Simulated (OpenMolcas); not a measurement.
**BBrCl (SMILES Cl[B]Br): levels of theory compared**

Wanted: a comparison of 6 runs (UHF/def2-SVP, UB3LYP/6-31G*, UBLYP/6-31G**, UTPSSh/aug-cc-pVDZ, UBP86/6-311G**, ROCCSD(T)/6-31G) of BBrCl. 

Program for the calculation: OpenMolcas 26.06.

3 further runs of the same task are left out: 3 set aside as unsound or not needed.

**1. The structure to begin with**

BBrCl: 3 atoms, total charge 0, spin state doublet. SMILES: `Cl[B]Br`. Geometry: relaxed at GFN2-xTB.

Bond lengths: Cl1–B2 1.686 Å, B2–Br3 1.876 Å. Angles: Cl1–B2–Br3 123.3°.

**2. Energy and gradient at UHF/def2-SVP (run 1)**

Contents of job.input:

```
&GATEWAY
 BASLIB=$CurrDir
 BASISSET
 Cl.def2-SVP....
 Cl1 -0.137210 1.549190 0.085210 angstrom
 End of Basis
 BASISSET
 B.def2-SVP....
 B2 -0.492410 -0.059340 -0.273360 angstrom
 End of Basis
 BASISSET
 Br.def2-SVP....
 Br3 0.629620 -1.489840 0.188150 angstrom
 End of Basis

&SEWARD

&SCF
 UHF
 SPIN=2
 THRESHOLDS=1e-10 1e-07 1e-07 1e-05
 PRORBITALS=0

&ALASKA
```

The basis set def2-SVP is read from a file made from the Basis Set Exchange's data (not shown).

Started as:

```sh
$ export MOLCAS_MEM=1860
$ pymolcas job.input > job.log
```

Output:

```text
--- Start Module: gateway ---
[...]
--- Stop Module: gateway /rc=_RC_ALL_IS_WELL_ ---
[...]
      Basis functions           64
[...]
--- Start Module: scf ---
[...]
       Convergence after  17 Iterations
[...]
::    Total SCF energy                              -3056.1331030315
[...]
      Total spin, S                                     0.5026789777
[...]
      Total electronic charge=   57.000000
      Total            charge=   -0.000000
[...]
      Dipole Moment (debye):
      Origin of the operator (angstrom)=    0.3160   -0.5129    0.1186
                   X= -5.7406E-02               Y=  2.9591E-01               Z= -6.5538E-04           Total=  3.0143E-01
      Quadrupole Moment (debye*angstrom):
[...]
--- Stop Module: scf /rc=_RC_ALL_IS_WELL_ ---
[...]
--- Start Module: alaska ---
[...]
 *              Molecular gradients               *
 **************************************************
  Irreducible representation: a
 ------------------------------------------------------------------------------------------
                              X                       Y                       Z
 ------------------------------------------------------------------------------------------
  CL1              -3.11640472771768E-03   -2.85793446927194E-02   -4.63707415513781E-03
  B2                9.19681386352345E-03    1.62476143640715E-02    6.66601349413121E-03
  BR3              -6.08040913579977E-03    1.23317303285830E-02   -2.02893933899961E-03
 ------------------------------------------------------------------------------------------
--- Stop Module: alaska /rc=_RC_ALL_IS_WELL_ ---
[...]
```

It took 4.8 s on 1 thread of Arm Neoverse V1, shared host; peak memory 0.4 GiB.

**3. Energy and forces at UB3LYP/6-31G(d) (spherical functions) (run 2)**

Contents of calc.inp:

```
* BBrCl Kohn-Sham DFT
>>> EXPORT MOLCAS_PRINT=2

&GATEWAY
 BasLib
 $CurrDir
 Coord
 3
 bohr
 Cl    -0.25928932     2.92754482     0.16102356
 B     -0.93052004    -0.11213635    -0.51657553
 Br     1.18980936    -2.81538957     0.35555197
 Basis
 6-31Gs
 Group
 NoSym

&SEWARD
 GridInput
 Grid=UltraFine
 End of Grid

&SCF
 UHF
 Spin
 2
 KSDFT
 B3LYP
 Thresholds
 1e-10 1e-07 1e-07 1e-05
 PrOrbitals
 1 2

&ALASKA
```

The basis set 6-31G* is read from a file made from the Basis Set Exchange's data (not shown).

Started as:

```sh
$ export MOLCAS_MEM=1860
$ pymolcas calc.inp > calc.log
```

Output:

```text
--- Start Module: gateway ---
[...]
--- Stop Module: gateway /rc=_RC_ALL_IS_WELL_ ---
[...]
      Basis functions           64
[...]
--- Start Module: scf ---
[...]
       Convergence after  14 Iterations
[...]
::    Total KS-DFT energy                           -3058.9116314394
[...]
      Total spin, S                                     0.5011107201
[...]
      Total electronic charge=   57.000000
      Total            charge=   -0.000000
[...]
      Dipole Moment (debye):
      Origin of the operator (angstrom)=    0.3160   -0.5129    0.1186
                   X=  1.5235E-01               Y=  1.9689E-01               Z=  1.0298E-01           Total=  2.6941E-01
      Quadrupole Moment (debye*angstrom):
[...]
--- Stop Module: scf /rc=_RC_ALL_IS_WELL_ ---
[...]
--- Start Module: alaska ---
[...]
 *              Molecular gradients               *
 **************************************************
  Irreducible representation: a
 ------------------------------------------------------------------------------------------
                              X                       Y                       Z
 ------------------------------------------------------------------------------------------
  CL1              -2.25990263962683E-03   -2.69641206915203E-02   -4.00574479558458E-03
  B2                8.77503279267877E-03    1.33616259733400E-02    6.13963836216946E-03
  BR3              -6.51513015306548E-03    1.36024947181248E-02   -2.13389356659466E-03
 ------------------------------------------------------------------------------------------
--- Stop Module: alaska /rc=_RC_ALL_IS_WELL_ ---
[...]
```

It took 15 s on 1 thread of Arm Neoverse V1, shared host; peak memory 0.4 GiB.

Runs 3 to 5 aren't shown in full; the table further down has their settings and results.

**4. The energy at ROCCSD(T)/6-31G (run 6)**

Contents of run.input:

```
&GATEWAY
  BASLIB
  $CurrDir
  COORD
  3
  angstrom
  Cl      -0.137210       1.549190       0.085210
  B       -0.492410      -0.059340      -0.273360
  Br       0.629620      -1.489840       0.188150
  BASIS
  6-31G
  GROUP
  NoSym

&SEWARD

&SCF
  UHF
  SPIN
  2
  THRESHOLDS
  1e-10 1e-07 1e-07 1e-05
  PRORBITALS
  0

&RASSCF
  FILEORB
  $Project.UnaOrb
  SPIN
  2
  NACTEL
  1 0 0
  INACTIVE
  28
  RAS2
  1
  OUTORBITALS
  Canonical
  ORBLISTING
  Nothing

&MOTRA
  JOBIPH
  FROZEN
  15

&CCSDT
  CCT
  TRIPLES
  3
  ITERATIONS
  80
  ACCURACY
  1e-08
  EXTRAPOLATION
  5 4
```

The basis set 6-31G is read from a file made from the Basis Set Exchange's data (not shown).

Started as:

```sh
$ export MOLCAS_MEM=1860
$ pymolcas run.input > run.log
```

Output:

```text
--- Start Module: gateway ---
[...]
--- Stop Module: gateway /rc=_RC_ALL_IS_WELL_ ---
[...]
      Basis functions           49
[...]
       Convergence after  14 Iterations
[...]
::    Total SCF energy                              -3056.1770665319
[...]
      Total spin, S                                     0.5025169351
[...]
      Number of active orbitals                  1
[...]
      Spin quantum number                      0.5
[...]
      Active orbitals                            1
[...]
      Number of CSFs                             1
[...]
      Number of root(s) required                 1
[...]
      Convergence after  7 iterations
[...]
      printout of CI-coefficients larger than  0.05 for root  1
      energy=   -3056.175955
      conf/sym  1     Coeff  Weight
             1  u   1.00000 1.00000
      Natural orbitals and occupation numbers for root  1
      sym 1:   1.000000
      ************************************************************************************************************************
      *                                                    Final results                                                     *
[...]
::    RASSCF root number  1 Total energy:  -3056.17595477
[...]
      Total electronic charge=   57.000000
      Total            charge=   -0.000000
[...]
      Dipole Moment (debye):
      Origin of the operator (angstrom)=    0.3160   -0.5129    0.1186
                   X= -4.0896E-01               Y= -1.3895E-01               Z= -2.3628E-01           Total=  4.9232E-01
      Quadrupole Moment (debye*angstrom):
[...]
--- Start Module: motra ---
[...]
--- Start Module: ccsdt ---
[...]
      Convergence after                    16  Iterations
      Total energy (diff) :   -3056.43252959       0.00000000
[...]
 METHOD                       : CCSD+T(CCSD)+<T3(1)WT1>+<T3(1)UT2> = CCSD(T)
[...]
       CCSD     =     -3056.4325295926074
[...]
```

Run time: 5.7 s. Hardware: 1 thread of Arm Neoverse V1, shared host; peak memory 0.38 GiB.

**5. Overview of the runs**

```csv
run,level,integration grid,task,energy (Eh),dipole moment (D),HOMO energy (eV),LUMO energy (eV),wall time
1,UHF/def2-SVP,–,gradient,-3056.133103,0.30,-9.63,1.70,4.8 s
2,UB3LYP/6-31G* (spherical functions),UltraFine,gradient,-3058.911631,0.27,-5.97,-2.17,15 s
3,UBLYP/6-31G** (spherical functions),UltraFine,gradient,-3058.877031,0.37,-4.70,-2.73,16 s
4,UTPSSh/aug-cc-pVDZ,UltraFine,gradient,-3059.120076,0.37,-5.84,-2.71,48 s
5,UBP86/6-311G**,UltraFine,gradient,-3059.494362,0.48,-5.23,-3.13,21 s
6,ROCCSD(T)/6-31G,–,energy,-3056.437757,–,–,–,5.7 s
```

**6. What came out**

| quantity | value |
| --- | --- |
| run 6: total energy | -3056.43776 Eh |
| run 6: (T) correction | -5.23 mEh |

What this shows: Over runs 1, 2, 3, 4, 5 the dipole moment (its size) runs from 0.27 D (UB3LYP/6-31G*) to 0.48 D (UBP86/6-311G**). The two ends differ in method and basis. Totals of different functionals can't be ranked against each other. All runs together took 1.8 min, the longest 48 s.
